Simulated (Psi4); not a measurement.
# InN2H5 (SMILES [NH2][InH][NH2]): B3LYP/def2-SVP (core potential)

What is the vertical singlet–triplet gap of InN2H5 at B3LYP/def2-SVP (core potential)? 

The results are computed with Psi4 1.11.

## Step 1: The system as given

The species is InN2H5 (8 atoms), meant as a singlet with charge 0. SMILES: `[NH2][InH][NH2]`. The coordinates come from a PBE0-D4/def2-TZVP relaxation.

Bond lengths: N1–In2 2.018 Å, In2–N3 2.018 Å, N1–H4 1.008 Å, N1–H5 1.008 Å, In2–H6 1.703 Å, N3–H7 1.008 Å, N3–H8 1.008 Å. Angles: N1–In2–N3 112.7°, N1–In2–H6 123.6°, N3–In2–H6 123.6°, In2–N1–H4 119.3°, In2–N1–H5 119.7°, In2–N3–H7 119.7°, In2–N3–H8 119.3°, H4–N1–H5 109.6°, H7–N3–H8 109.6°.

## Step 2: The energy at B3LYP/def2-SVP (core potential)

calc.dat reads:

```
memory 1.6 GB

molecule {
  0 1
  N     -0.969700     0.858000    -1.127000
  In     0.248000     0.564800     0.455500
  N      0.742700    -1.375200     0.709600
  H     -1.482100     0.076800    -1.506600
  H     -1.538200     1.689200    -1.171800
  H      0.799000     1.819200     1.467500
  H      1.570900    -1.614700     1.231800
  H      0.629500    -2.018100    -0.059000
  symmetry c1
  no_reorient
  no_com
}

set {
  basis def2-SVP
  reference rks
  puream true
  e_convergence 1e-09
  d_convergence 1e-08
  scf_type pk
  dft_radial_points 99
  dft_spherical_points 590
}

e_tot, wfn = energy('b3lyp', return_wfn=True)
```

On the command line:

```bash
$ psi4 calc.dat calc.out -n 1
```

calc.out:

```text
[...]
    !!!  WARNING: ECP capability is in beta. Please check occupations closely.  !!!
[...]
  Running in c1 symmetry.
[...]
  Nuclear repulsion =  130.554365533382651
[...]
  Multiplicity = 1
[...]
  Nalpha       = 20
  Nbeta        = 20
[...]
    Number of basis functions: 79
[...]
   @RKS iter   1:  -301.99650369619133   -7.61111e-01   1.47492e-02 DIIS/ADIIS
[...]
   @RKS iter  12:  -302.61263092057118   -2.89901e-12   1.91386e-09 DIIS
[...]
    Orbital Energies [Eh]
    ---------------------
    Doubly Occupied:
       1A    -14.289216     2A    -14.289186     3A     -4.654765
       4A     -3.062765     5A     -3.054876     6A     -3.054084
       7A     -0.811351     8A     -0.810440     9A     -0.750606
      10A     -0.745998    11A     -0.745979    12A     -0.736101
      13A     -0.726121    14A     -0.456962    15A     -0.451467
      16A     -0.430037    17A     -0.331685    18A     -0.308176
      19A     -0.245315    20A     -0.225145
[...]
  @RKS Final Energy:  -302.61263092057118
   => Energetics <=
    Nuclear Repulsion Energy =            130.5543655333826507
    One-Electron Energy =                -747.2283160705379714
    Two-Electron Energy =                 340.4200446519746492
    DFT Exchange-Correlation Energy =     -26.3587250353905347
    Empirical Dispersion Energy =           0.0000000000000000
    VV10 Nonlocal Energy =                  0.0000000000000000
    Total Energy =                       -302.6126309205711777
[...]
 Multipole Moments:
 ------------------------------------------------------------------------------------
     Multipole            Electronic (a.u.)      Nuclear  (a.u.)        Total (a.u.)
 ------------------------------------------------------------------------------------
 L = 1.  Multiply by 2.5417464519 to convert [e a0] to [Debye]
 Dipole X            :         -6.8563191            6.7994236           -0.0568955
 Dipole Y            :        -15.6111528           15.4821482           -0.1290046
 Dipole Z            :        -12.5865478           12.4827749           -0.1037729
 Magnitude           :                                                    0.1750660
[...]
```

Wall time 9.3 s (1 thread of AMD EPYC 9R45 (Zen 5), shared host); peak memory 1.1 GiB.

## Step 3: The triplet at the same level

h5inn2.json reads:

```json
{
  "schema_name": "qcschema_input",
  "schema_version": 1,
  "molecule": {
    "schema_name": "qcschema_molecule",
    "schema_version": 2,
    "symbols": ["N", "In", "N", "H", "H", "H", "H", "H"],
    "geometry": [-1.83246742, 1.62138501, -2.12972134, 0.46865208, 1.06731732, 0.86077025, 1.40349959, -2.59875137, 1.34094966, -2.80076309, 0.14513097, -2.84706138, -2.90677672, 3.19212537, -2.21438107, 1.50989117, 3.43778977, 2.77317309, 2.96857077, -3.05134077, 2.32776464, 1.1895826, -3.81365629, -0.11149384],
    "molecular_charge": 0,
    "molecular_multiplicity": 3,
    "fix_symmetry": "c1"
  },
  "driver": "energy",
  "model": {
    "method": "b3lyp",
    "basis": "def2-SVP"
  },
  "keywords": {
    "reference": "uks",
    "puream": true,
    "e_convergence": 1e-09,
    "d_convergence": 1e-08,
    "scf_type": "pk",
    "dft_radial_points": 99,
    "dft_spherical_points": 590,
    "maxiter": 100
  }
}
```

On the command line:

```bash
$ psi4 --qcschema h5inn2.json -n 1 --memory 1600MB
```

stdout:

```text
[...]
    !!!  WARNING: ECP capability is in beta. Please check occupations closely.  !!!
[...]
  Running in c1 symmetry.
[...]
  Nuclear repulsion =  130.554365578090710
[...]
  Multiplicity = 3
[...]
  Nalpha       = 21
  Nbeta        = 19
[...]
    Number of basis functions: 79
[...]
   @UKS iter   1:  -301.70997834531408   -4.80619e-01   1.52281e-02 ADIIS/DIIS
[...]
   @UKS iter  27:  -302.44375655520383    5.44560e-11   8.20988e-09 DIIS
[...]
   @S^2 Observed:                2.027438885E+00
[...]
    Orbital Energies [Eh]
    ---------------------
    Alpha Occupied:
       1A    -14.349945     2A    -14.349691     3A     -4.645578
       4A     -3.051498     5A     -3.047202     6A     -3.045115
       7A     -0.867172     8A     -0.865676     9A     -0.742200
      10A     -0.738672    11A     -0.737309    12A     -0.735461
      13A     -0.732840    14A     -0.505034    15A     -0.500848
      16A     -0.456426    17A     -0.380310    18A     -0.323749
      19A     -0.323002    20A     -0.306009    21A     -0.067385
    Alpha Virtual:
      22A     -0.035071    23A      0.015067    24A      0.061992
      25A      0.089381    26A      0.116113    27A      0.126657
[...]
  @UKS Final Energy:  -302.44375655520383
   => Energetics <=
    Nuclear Repulsion Energy =            130.5543655780907102
    One-Electron Energy =                -746.4114114300780329
    Two-Electron Energy =                 339.7299090449988057
    DFT Exchange-Correlation Energy =     -26.3166197482152953
    Empirical Dispersion Energy =           0.0000000000000000
    VV10 Nonlocal Energy =                  0.0000000000000000
    Total Energy =                       -302.4437565552038336
[...]
 Multipole Moments:
 ------------------------------------------------------------------------------------
     Multipole            Electronic (a.u.)      Nuclear  (a.u.)        Total (a.u.)
 ------------------------------------------------------------------------------------
 L = 1.  Multiply by 2.5417464519 to convert [e a0] to [Debye]
 Dipole X            :          5.9095638           -6.1248192           -0.2152555
 Dipole Y            :         13.4749227          -13.9501561           -0.4752334
 Dipole Z            :         10.8774338          -11.2518796           -0.3744458
 Magnitude           :                                                    0.6421770
[...]
```

The result, in JSON:

```text
{
 "driver": "energy",
 "model": {
  "method": "b3lyp",
  "basis": "def2-SVP"
 },
 "success": true,
 "return_result": -302.44375655520383,
 "properties": {
  "calcinfo_nbasis": 79,
  "calcinfo_nmo": 79,
  "calcinfo_nalpha": 21,
  "calcinfo_nbeta": 19,
  "calcinfo_natom": 8,
  "nuclear_repulsion_energy": 130.5543655780907,
  "return_energy": -302.44375655520383,
  "scf_one_electron_energy": -746.411411430078,
  "scf_two_electron_energy": 339.7299090449988,
  "scf_xc_energy": -26.316619748215295,
  "scf_dipole_moment": [-0.21525546709945065, -0.47523339318239977, -0.37444579550115087],
  "scf_total_energy": -302.44375655520383,
  "scf_iterations": 27
 }
}
```

Wall time 27 s (1 thread of AMD EPYC 9R45 (Zen 5), shared host); peak memory 1.1 GiB.

## Step 4: What came out

At B3LYP/def2-SVP (core potential):

| quantity | value |
| --- | --- |
| singlet: total energy | -302.61263 Eh |
| singlet: dipole moment | 0.44 D |
| singlet: HOMO energy | -6.13 eV |
| singlet: LUMO energy | -0.49 eV |
| singlet: HOMO–LUMO gap | 5.64 eV |
| triplet: total energy | -302.44376 Eh |
| triplet: dipole moment | 1.63 D |
| triplet: HOMO energy (highest over α and β) | -1.83 eV |
| triplet: ⟨S²⟩ | 2.027 |
| vertical energy of the triplet above the singlet | 4.595 eV |

What this shows: At this shape the triplet lies 4.60 eV (106 kcal/mol) above the singlet.
